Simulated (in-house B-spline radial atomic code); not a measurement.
# Rf³⁺: a fraction of an electron removed from 5f, part 2 of 2

How does the B3LYP energy of Rf³⁺ change when part of an electron is removed from 5f?

Calculated with an in-house B-spline radial atomic code; scalar-relativistic (X2C) B3LYP, spin-polarised. How does the B3LYP energy of Rf³⁺ change when part of an electron is removed from 5f? Earlier steps stand in the parts before.

### 9 0.74 electron removed from 5f

The run's settings:

```ini
Z = 104
electrons = 100.26
configuration = [Rn] 5f13.26 7s1
hamiltonian = x2c
method = b3lyp
spin_polarised = True
nucleus = fermi
rms_radius = 5.953235317554127
mass_number = 267
atomic_mass = 267.121787
speed_of_light = 137.035999084
```

From the record:

```text
status: converged
scf [iteration, energy, orbital gradient]:
  - [1, -38517.6380329, 2.39]
  - [2, -38522.9352265, 0.325]
  - [3, -38525.4004405, 0.112]
  - [4, -38525.4929248, 0.0386]
  - [5, -38525.5011129, 0.0113]
  - [6, -38525.5025585, 0.003]
  - [7, -38525.5026659, 0.00185]
  - [8, -38525.5027687, 4.69e-05]
  - [9, -38525.5027687, 2.61e-06]
  - [10, -38525.5027687, 4.09e-07]
energy [hartree]: {"total": -38525.5027687, "kinetic": 51177.7242116, "nuclear": -103082.622142, "coulomb": 13994.9426733, "exact_exchange": -120.724570163, "xc": -494.822941045}
orbitals [hartree, bohr; first row names the columns]:
  - ["name", "occ", "eps", "<r>"]
  - ["1s up", 1.0, -5771.2742, 0.01022]
  - ["1s down", 1.0, -5771.2726, 0.01022]
  - ["2s up", 1.0, -1136.0362, 0.045939]
  - ["2s down", 1.0, -1136.0351, 0.045939]
  - ["2p up", 3.0, -907.30379, 0.044687]
  - ["2p down", 3.0, -907.30308, 0.044686]
  - ["3s up", 1.0, -299.66097, 0.12131]
  - ["3s down", 1.0, -299.65412, 0.12131]
  - ["3p up", 3.0, -237.50725, 0.12785]
  - ["3p down", 3.0, -237.50011, 0.12785]
  - ["3d up", 5.0, -188.77418, 0.11859]
  - ["3d down", 5.0, -188.76766, 0.11859]
  - ["4s up", 1.0, -83.205913, 0.26126]
  - ["4s down", 1.0, -83.200953, 0.26127]
  - ["4p up", 3.0, -62.841982, 0.28534]
  - ["4p down", 3.0, -62.838002, 0.28534]
  - ["4d up", 5.0, -44.464779, 0.2968]
  - ["4d down", 5.0, -44.460358, 0.29679]
  - ["5s up", 1.0, -21.06299, 0.52663]
  - ["5s down", 1.0, -21.042955, 0.52651]
  - ["5p up", 3.0, -14.386756, 0.59662]
  - ["5p down", 3.0, -14.362441, 0.59641]
  - ["4f up", 7.0, -27.092201, 0.28523]
  - ["4f down", 7.0, -27.084717, 0.28524]
  - ["5d up", 5.0, -7.9810861, 0.68845]
  - ["5d down", 5.0, -7.9510479, 0.68829]
  - ["6s up", 1.0, -4.4457796, 1.1327]
  - ["6s down", 1.0, -4.4231049, 1.1342]
  - ["6p up", 3.0, -2.7742872, 1.399]
  - ["6p down", 3.0, -2.7555149, 1.3965]
  - ["5f up", 7.0, -2.2686696, 0.91412]
  - ["5f down", 6.26, -2.2254915, 0.91594]
  - ["7s up", 1.0, -1.3521349, 2.5748]
sum_r [bohr^k]: {"-1": 1062.155, "1": 48.64851, "2": 48.28396}
energy_minus_base [hartree]: 1.47226123
```

Wall time 0.4 s (1 thread, shared host).

### 10 0.87 electron removed from 5f

The settings differ from step 9 so:

```diff
@@ -1,4 +1,4 @@
 Z = 104
-electrons = 100.26
-configuration = [Rn] 5f13.26 7s1
+electrons = 100.13
+configuration = [Rn] 5f13.13 7s1
 hamiltonian = x2c
```

From the record:

```text
status: converged
scf [iteration, energy, orbital gradient]:
  - [1, -38516.2903764, 2.39]
  - [2, -38521.9870047, 0.368]
  - [3, -38525.0898645, 0.115]
  - [4, -38525.1961682, 0.0395]
  - [5, -38525.2061591, 0.0128]
  - [6, -38525.2078393, 0.00236]
  - [7, -38525.2078839, 0.00164]
  - [8, -38525.2079616, 5.73e-05]
  - [9, -38525.2079617, 2.7e-06]
  - [10, -38525.2079617, 3.85e-07]
energy [hartree]: {"total": -38525.2079617, "kinetic": 51177.5753683, "nuclear": -103072.671329, "coulomb": 13985.3092496, "exact_exchange": -120.693796863, "xc": -494.727453841}
orbitals [hartree, bohr; first row names the columns]:
  - ["name", "occ", "eps", "<r>"]
  - ["1s up", 1.0, -5771.3708, 0.01022]
  - ["1s down", 1.0, -5771.3691, 0.01022]
  - ["2s up", 1.0, -1136.1349, 0.045939]
  - ["2s down", 1.0, -1136.1337, 0.045939]
  - ["2p up", 3.0, -907.40247, 0.044687]
  - ["2p down", 3.0, -907.4017, 0.044687]
  - ["3s up", 1.0, -299.76221, 0.12131]
  - ["3s down", 1.0, -299.75423, 0.12131]
  - ["3p up", 3.0, -237.60852, 0.12785]
  - ["3p down", 3.0, -237.60015, 0.12785]
  - ["3d up", 5.0, -188.87536, 0.1186]
  - ["3d down", 5.0, -188.86771, 0.11859]
  - ["4s up", 1.0, -83.306369, 0.26126]
  - ["4s down", 1.0, -83.300694, 0.26126]
  - ["4p up", 3.0, -62.942218, 0.28534]
  - ["4p down", 3.0, -62.937636, 0.28534]
  - ["4d up", 5.0, -44.564992, 0.2968]
  - ["4d down", 5.0, -44.55988, 0.29678]
  - ["5s up", 1.0, -21.163225, 0.52661]
  - ["5s down", 1.0, -21.139873, 0.52646]
  - ["5p up", 3.0, -14.486285, 0.59654]
  - ["5p down", 3.0, -14.457782, 0.59631]
  - ["4f up", 7.0, -27.192888, 0.28523]
  - ["4f down", 7.0, -27.184139, 0.28523]
  - ["5d up", 5.0, -8.0789854, 0.68817]
  - ["5d down", 5.0, -8.0437904, 0.68799]
  - ["6s up", 1.0, -4.5312651, 1.1307]
  - ["6s down", 1.0, -4.5055436, 1.1324]
  - ["6p up", 3.0, -2.851536, 1.394]
  - ["6p down", 3.0, -2.8307087, 1.3919]
  - ["5f up", 7.0, -2.3606625, 0.91089]
  - ["5f down", 6.13, -2.3101143, 0.91316]
  - ["7s up", 1.0, -1.4035254, 2.5526]
sum_r [bohr^k]: {"-1": 1062.059, "1": 48.43141, "2": 47.81437}
energy_minus_base [hartree]: 1.76706822
```

It took 0.4 s on 1 thread, shared host.

### 11 0.93 electron removed from 5f

The settings differ from step 10 so:

```diff
@@ -1,4 +1,4 @@
 Z = 104
-electrons = 100.13
-configuration = [Rn] 5f13.13 7s1
+electrons = 100.07
+configuration = [Rn] 5f13.07 7s1
 hamiltonian = x2c
```

From the record:

```text
status: converged
scf [iteration, energy, orbital gradient]:
  - [1, -38515.6101051, 2.39]
  - [2, -38521.5201284, 0.388]
  - [3, -38524.94183, 0.116]
  - [4, -38525.0553516, 0.04]
  - [5, -38525.0662855, 0.0135]
  - [6, -38525.0680849, 0.00208]
  - [7, -38525.068116, 0.00146]
  - [8, -38525.0681765, 6.24e-05]
  - [9, -38525.0681766, 2.71e-06]
  - [10, -38525.0681766, 3.72e-07]
energy [hartree]: {"total": -38525.0681766, "kinetic": 51177.5034569, "nuclear": -103068.047305, "coulomb": 13980.8384077, "exact_exchange": -120.679657777, "xc": -494.683078657}
orbitals [hartree, bohr; first row names the columns]:
  - ["name", "occ", "eps", "<r>"]
  - ["1s up", 1.0, -5771.4157, 0.01022]
  - ["1s down", 1.0, -5771.414, 0.01022]
  - ["2s up", 1.0, -1136.1808, 0.045939]
  - ["2s down", 1.0, -1136.1796, 0.045939]
  - ["2p up", 3.0, -907.44833, 0.044687]
  - ["2p down", 3.0, -907.44753, 0.044687]
  - ["3s up", 1.0, -299.80925, 0.12131]
  - ["3s down", 1.0, -299.80076, 0.12131]
  - ["3p up", 3.0, -237.65559, 0.12785]
  - ["3p down", 3.0, -237.64664, 0.12785]
  - ["3d up", 5.0, -188.92237, 0.1186]
  - ["3d down", 5.0, -188.9142, 0.11859]
  - ["4s up", 1.0, -83.353044, 0.26126]
  - ["4s down", 1.0, -83.347037, 0.26126]
  - ["4p up", 3.0, -62.988789, 0.28534]
  - ["4p down", 3.0, -62.983927, 0.28534]
  - ["4d up", 5.0, -44.611551, 0.29679]
  - ["4d down", 5.0, -44.60612, 0.29678]
  - ["5s up", 1.0, -21.209776, 0.5266]
  - ["5s down", 1.0, -21.184885, 0.52643]
  - ["5p up", 3.0, -14.532502, 0.59651]
  - ["5p down", 3.0, -14.502055, 0.59626]
  - ["4f up", 7.0, -27.239669, 0.28523]
  - ["4f down", 7.0, -27.230333, 0.28523]
  - ["5d up", 5.0, -8.1244343, 0.68804]
  - ["5d down", 5.0, -8.0868482, 0.68785]
  - ["6s up", 1.0, -4.5709145, 1.1298]
  - ["6s down", 1.0, -4.5437836, 1.1316]
  - ["6p up", 3.0, -2.8873697, 1.3917]
  - ["6p down", 3.0, -2.8655901, 1.3898]
  - ["5f up", 7.0, -2.4033716, 0.90943]
  - ["5f down", 6.07, -2.3494049, 0.91188]
  - ["7s up", 1.0, -1.427406, 2.5426]
sum_r [bohr^k]: {"-1": 1062.015, "1": 48.33202, "2": 47.60142}
energy_minus_base [hartree]: 1.90685331
```

Run time: 0.38 s. Hardware: 1 thread, shared host.

### 12 1 electron removed from 5f

The settings differ from step 11 so:

```diff
@@ -1,4 +1,4 @@
 Z = 104
-electrons = 100.07
-configuration = [Rn] 5f13.07 7s1
+electrons = 100.0
+configuration = [Rn] 5f13 7s1
 hamiltonian = x2c
```

From the record:

```text
status: converged
scf [iteration, energy, orbital gradient]:
  - [1, -38514.7715459, 2.39]
  - [2, -38520.9542957, 0.41]
  - [3, -38524.7652577, 0.117]
  - [4, -38524.8879732, 0.0406]
  - [5, -38524.9000964, 0.0144]
  - [6, -38524.9020448, 0.00177]
  - [7, -38524.9020674, 0.00122]
  - [8, -38524.9021086, 6.87e-05]
  - [9, -38524.9021087, 2.7e-06]
  - [10, -38524.9021087, 3.55e-07]
energy [hartree]: {"total": -38524.9021087, "kinetic": 51177.4169753, "nuclear": -103062.62781, "coulomb": 13975.6030094, "exact_exchange": -120.663215043, "xc": -494.631068098}
orbitals [hartree, bohr; first row names the columns]:
  - ["name", "occ", "eps", "<r>"]
  - ["1s up", 1.0, -5771.4684, 0.01022]
  - ["1s down", 1.0, -5771.4666, 0.01022]
  - ["2s up", 1.0, -1136.2346, 0.045939]
  - ["2s down", 1.0, -1136.2333, 0.045939]
  - ["2p up", 3.0, -907.50208, 0.044687]
  - ["2p down", 3.0, -907.50124, 0.044687]
  - ["3s up", 1.0, -299.86439, 0.12131]
  - ["3s down", 1.0, -299.85529, 0.12131]
  - ["3p up", 3.0, -237.71075, 0.12785]
  - ["3p down", 3.0, -237.70113, 0.12785]
  - ["3d up", 5.0, -188.97748, 0.1186]
  - ["3d down", 5.0, -188.96869, 0.11859]
  - ["4s up", 1.0, -83.407743, 0.26126]
  - ["4s down", 1.0, -83.401348, 0.26126]
  - ["4p up", 3.0, -63.043366, 0.28534]
  - ["4p down", 3.0, -63.038177, 0.28534]
  - ["4d up", 5.0, -44.666114, 0.29679]
  - ["4d down", 5.0, -44.660307, 0.29678]
  - ["5s up", 1.0, -21.264315, 0.52658]
  - ["5s down", 1.0, -21.23762, 0.52641]
  - ["5p up", 3.0, -14.586642, 0.59646]
  - ["5p down", 3.0, -14.553918, 0.5962]
  - ["4f up", 7.0, -27.294492, 0.28523]
  - ["4f down", 7.0, -27.284468, 0.28523]
  - ["5d up", 5.0, -8.1776668, 0.68789]
  - ["5d down", 5.0, -8.1372822, 0.68769]
  - ["6s up", 1.0, -4.6173256, 1.1287]
  - ["6s down", 1.0, -4.5885479, 1.1306]
  - ["6p up", 3.0, -2.929318, 1.389]
  - ["6p down", 3.0, -2.9064245, 1.3874]
  - ["5f up", 7.0, -2.453397, 0.90773]
  - ["5f down", 6.0, -2.3954285, 0.91041]
  - ["7s up", 1.0, -1.4553949, 2.531]
sum_r [bohr^k]: {"-1": 1061.963, "1": 48.2167, "2": 47.35589}
energy_minus_base [hartree]: 2.07292127
```

It took 0.38 s on 1 thread, shared host.

### 13 Results

The summary covers parts 1 to 2.

| fraction | energy change (eV) | less the straight line (eV) | level 5f down (eV) | sum of <r²> (bohr²) |
| --- | --- | --- | --- | --- |
| 0 | 0.0000 | 0.0000 | -47.827 | 51.202 |
| 0.05 | 2.4123 | -0.4080 | -48.666 | 50.990 |
| 0.18 | 8.8815 | -1.2718 | -50.863 | 50.450 |
| 0.37 | 18.8533 | -2.0173 | -54.111 | 49.687 |
| 0.43 | 22.1310 | -2.1241 | -55.146 | 49.452 |
| 0.5 | 26.0336 | -2.1700 | -56.358 | 49.182 |
| 0.62 | 32.9219 | -2.0505 | -58.450 | 48.728 |
| 0.74 | 40.0623 | -1.6790 | -60.559 | 48.284 |
| 0.87 | 48.0844 | -0.9898 | -62.861 | 47.814 |
| 0.93 | 51.8881 | -0.5704 | -63.931 | 47.601 |
| 1 | 56.4071 | 0.0000 | -65.183 | 47.356 |

What this shows: From fraction 0 to 1 the energy changes by 56.407 eV. It sags under the straight line by up to 2.17 eV (at 0.5). Slater's transition state, the slope from the orbital energy at fraction 0.5 (Janak's theorem), gives 56.358 eV for the whole step. Here exact exchange is taken at spherical fractional occupations, which leaves self-interaction in open p, d and f shells; that spoils the energies somewhat, at whole numbers too.
